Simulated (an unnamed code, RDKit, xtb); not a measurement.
# C6H7FOS: ranking a sample of isomers, part 2 of 2

Which of a sample of isomers of C6H7FOS is the most stable in the gas at 298.15 K, and what are its properties? The sample is small against all isomers, and the most stable one of this formula need not be in it.

xtb, the unnamed code and PySCF; isolated molecules. Earlier steps stand in the parts before.

## 10. c788a at MP2/def2-TZVPP

input.yaml

```yaml
crystal:
  periodic: [false, false, false]
  atoms:
    - {symbol: C, position_ang: [-0.562263, -0.626573, 3.472821]}
    - {symbol: C, position_ang: [0.434179, -0.329678, 0.851768]}
    - {symbol: C, position_ang: [0.764206, 0.372075, -0.256970]}
    - {symbol: C, position_ang: [0.549806, -0.404774, -1.527821]}
    - {symbol: C, position_ang: [-0.240567, -1.639804, -1.087281]}
    - {symbol: C, position_ang: [-0.098081, -1.674350, 0.434889]}
    - {symbol: F, position_ang: [-0.140071, 0.356359, -2.461688]}
    - {symbol: O, position_ang: [-0.354654, -2.614108, 1.149604]}
    - {symbol: S, position_ang: [0.753950, 0.189093, 2.498708]}
    - {symbol: H, position_ang: [-0.529577, -1.713241, 3.339836]}
    - {symbol: H, position_ang: [-1.553013, -0.235452, 3.201043]}
    - {symbol: H, position_ang: [-0.345568, -0.362338, 4.517362]}
    - {symbol: H, position_ang: [1.178113, 1.383087, -0.270189]}
    - {symbol: H, position_ang: [1.513907, -0.677792, -1.995925]}
    - {symbol: H, position_ang: [0.079572, -2.591662, -1.533992]}
    - {symbol: H, position_ang: [-1.301561, -1.483266, -1.342999]}
basis:
  gaussian: {orbitals: def2-TZVPP}
correlation: {method: mp2, frozen_orbitals: {F: 1, C: 1, H: 0, O: 1, S: 5}}
```

Launch:

```
$ dft run input.yaml --threads 4 --pin off --max-ram 7830MiB --events-out events.jsonl --progress --plain --runs-dir runs
```

Output:

```text
Warning: RAYON_NUM_THREADS=4 ignored (pool sized by the plan → 4); use --threads N
Functional definition: HF
  name "HF"
  exchange = exact_x
  correlation = 0
2369 factors; integrals over basis functions are off by at most 1.2e-3 eV
mean field evaluation 1: about -21851.7142 eV, gradient 4.8e1 eV
mean field evaluation 2: about -21852.2066 eV, gradient 4.8e1 eV
mean field evaluation 4: about -21857.8308 eV, gradient 7.3e0 eV
mean field evaluation 8: about -21858.0105 eV, gradient 6.3e-1 eV
mean field evaluation 16: about -21858.0138 eV, gradient 1.6e-6 eV
mean field -21858.01377564 eV, -803.2671903610 hartree, gradient 1.6e-6 eV, S^2 0.000000; 0 other end points of the search recorded, 0 dependent functions left out; unrestricted orbitals would lower it
13 core orbitals not correlated: weight in the atoms' cores, before any rotation towards them, 1.000 or more for the frozen orbitals, at most 0.000 for the correlated occupied ones
reference -21858.01377564 eV, -803.2671903610 hartree; 25, 25 occupied and 350, 350 virtual orbitals, 2369 factors
second order -43.94685961 eV of doubles, -0.00000000 eV of singles
Total energy: -21901.96063526 eV, -804.8822076635 hartree
```

It took 16 s on 4 threads of Arm Neoverse V2, shared host; peak memory 1.7 GiB.

## 11. c293a at CCSD(T)/def2-SVP

input.yaml

```yaml
crystal:
  periodic: [false, false, false]
  atoms:
    - {symbol: C, position_ang: [-2.282166, 1.717895, -0.414499]}
    - {symbol: C, position_ang: [0.042807, 0.494066, 0.424376]}
    - {symbol: C, position_ang: [0.424397, -0.533026, 1.205721]}
    - {symbol: C, position_ang: [1.451554, -1.556657, 0.833830]}
    - {symbol: C, position_ang: [1.910938, -1.293100, -0.576672]}
    - {symbol: C, position_ang: [1.457721, -0.259272, -1.294077]}
    - {symbol: F, position_ang: [-0.109017, -0.694900, 2.425589]}
    - {symbol: O, position_ang: [0.554225, 0.661923, -0.847774]}
    - {symbol: S, position_ang: [-1.058476, 1.766783, 0.945426]}
    - {symbol: H, position_ang: [-1.785837, 1.858713, -1.383869]}
    - {symbol: H, position_ang: [-2.845943, 0.773890, -0.406904]}
    - {symbol: H, position_ang: [-2.970410, 2.555621, -0.233280]}
    - {symbol: H, position_ang: [1.014557, -2.569884, 0.938759]}
    - {symbol: H, position_ang: [2.294050, -1.528944, 1.555020]}
    - {symbol: H, position_ang: [2.639918, -1.964213, -1.035510]}
    - {symbol: H, position_ang: [1.768893, -0.039748, -2.316789]}
basis:
  gaussian:
    orbitals: def2-SVP
correlation:
  method: ccsd_t
  frozen_orbitals: {F: 1, C: 1, H: 0, O: 1, S: 5}
```

Launch:

```
$ dft run input.yaml --threads 4 --pin off --max-ram 7830MiB --events-out events.jsonl --progress --plain --runs-dir runs
```

Output, shortened:

```text
Warning: RAYON_NUM_THREADS=4 ignored (pool sized by the plan → 4); use --threads N
[... 2 set-up lines as earlier in the session ...]
[...]
1663 factors; integrals over basis functions are off by at most 1.3e-3 eV
[...]
mean field -21840.26468604 eV, -802.6149233487 hartree, gradient 2.4e-6 eV, S^2 0.000000; 0 other end points of the search recorded, 0 dependent functions left out
13 core orbitals not correlated: weight in the atoms' cores, before any rotation towards them, 1.000 or more for the frozen orbitals, at most 0.000 for the correlated occupied ones
reference -21840.26468604 eV, -802.6149233487 hartree; 25, 25 occupied and 127, 127 virtual orbitals, 1663 factors
second order -35.01707752 eV of doubles, -0.00000000 eV of singles
cycle   1  -35.66622980 eV  change   -6.5e-1 eV  update   1.4e-1
[...]
cycle   9  -36.82662202 eV  change   -1.9e-6 eV  update   5.2e-5
perturbative correction -1.28575575 eV, -0.0472506524 hartree
Total energy: -21878.37706381 eV, -804.0155273983 hartree
```

It took 76 s on 4 threads of Arm Neoverse V2, shared host; peak memory 2 GiB.

For c788a, c053b the log finds that unrestricted Hartree-Fock orbitals lie lower, a sign to watch the closed-shell reference there.

## 12. Free energies and the winner

Energies in kcal/mol from c788a; G adds the thermal terms to the CCSD(T)/def2-SVP + MP2/def2-TZVPP - MP2/def2-SVP energy. The columns left of the relaxed level are at the tight-binding geometries.

| label | SMILES | spin | GFN2-xTB | HF/STO-3G | r2SCAN-D4/def2-SVP | B3LYP/def2-SVP | HF/def2-SVP | MP2/def2-SVP | CCSD(T)/def2-SVP + MP2/def2-TZVPP - MP2/def2-SVP | G | share at equilibrium | T1 |
| --- | --- | --- | --- | --- | --- | --- | --- | --- | --- | --- | --- | --- |
| c788a | CSC1=C[C@H](F)CC1=O | singlet | 0.0 | 0.0 | 0.0 | 0.0 | 0.0 | 0.0 | 0.0 | 0.0 | 100.0 % | 0.014 |
| c293a | CSC1=C(F)CC=CO1 | singlet | 7.5 | 7.6 | 23.0 | 20.2 | 24.3 | 25.0 | 23.2 | 23.0 | < 0.1 % | 0.012 |
| c053b | C=CC(=S)O[C@H](F)C=C | singlet | 27.0 | 62.3 | 26.5 | 21.7 | 22.3 | 27.1 | 25.1 | 23.4 | < 0.1 % | 0.016 |

Lowest found: c788a, `CSC1=C[C@H](F)CC1=O`, a singlet. Bond lengths: C2–C3 1.353 Å, C3–C4 1.505 Å, C4–C5 1.531 Å, C2–C6 1.505 Å, C5–C6 1.529 Å, C4–F7 1.388 Å, C6–O8 1.208 Å, C1–S9 1.829 Å, C2–S9 1.756 Å, C1–H10 1.095 Å, C1–H11 1.099 Å, C1–H12 1.099 Å, C3–H13 1.093 Å, C4–H14 1.106 Å, C5–H15 1.099 Å, C5–H16 1.103 Å. Some angles: C2–C3–C4 112.9°, C3–C2–C6 108.8°, C3–C2–S9 124.8°, C6–C2–S9 126.0°, C3–C4–C5 104.3°, C3–C4–F7 110.8°, C5–C4–F7 112.3°, C4–C5–C6 104.9°, C2–C6–C5 106.8°, C2–C6–O8 127.3°.

```xyz
16

C    -0.5623   -0.6266    3.4728
C     0.4342   -0.3297    0.8518
C     0.7642    0.3721   -0.2570
C     0.5498   -0.4048   -1.5278
C    -0.2406   -1.6398   -1.0873
C    -0.0981   -1.6744    0.4349
F    -0.1401    0.3564   -2.4617
O    -0.3547   -2.6141    1.1496
S     0.7540    0.1891    2.4987
H    -0.5296   -1.7132    3.3398
H    -1.5530   -0.2355    3.2010
H    -0.3456   -0.3623    4.5174
H     1.1781    1.3831   -0.2702
H     1.5139   -0.6778   -1.9959
H     0.0796   -2.5917   -1.5340
H    -1.3016   -1.4833   -1.3430
```

## 13. Results

This closing draws on all 2 parts.

| quantity | value |
| --- | --- |
| lowest structure found | CSC1=C[C@H](F)CC1=O, singlet |
| next finalist | CSC1=C(F)CC=CO1, singlet, 23.0 kcal/mol higher in G |
| share at equilibrium, among the finalists | 100.0 % |
| funnel | 34 starts, 32 minima at GFN2-xTB, 13 screening runs, 3 relaxed, 3 ranked |

**Reading.** The search ends on `CSC1=C[C@H](F)CC1=O`. Among the finalists first place is clear (23.0 kcal/mol); structures outside the list aren't covered. GFN2-xTB, HF/STO-3G, r2SCAN-D4/def2-SVP, B3LYP/def2-SVP, HF/def2-SVP and MP2/def2-SVP already put its bonding pattern lowest among the structures in one piece. 2 minima inside the window were never screened. Lowest found is not proven lowest: the search is finite, and each finalist counts with one conformer. Only 14 drawn patterns were tried, so whole families of isomers are missing, and the result ranks this sample alone. The lowest isomer need not be the one that is made and kept in a bottle, which depends on barriers.
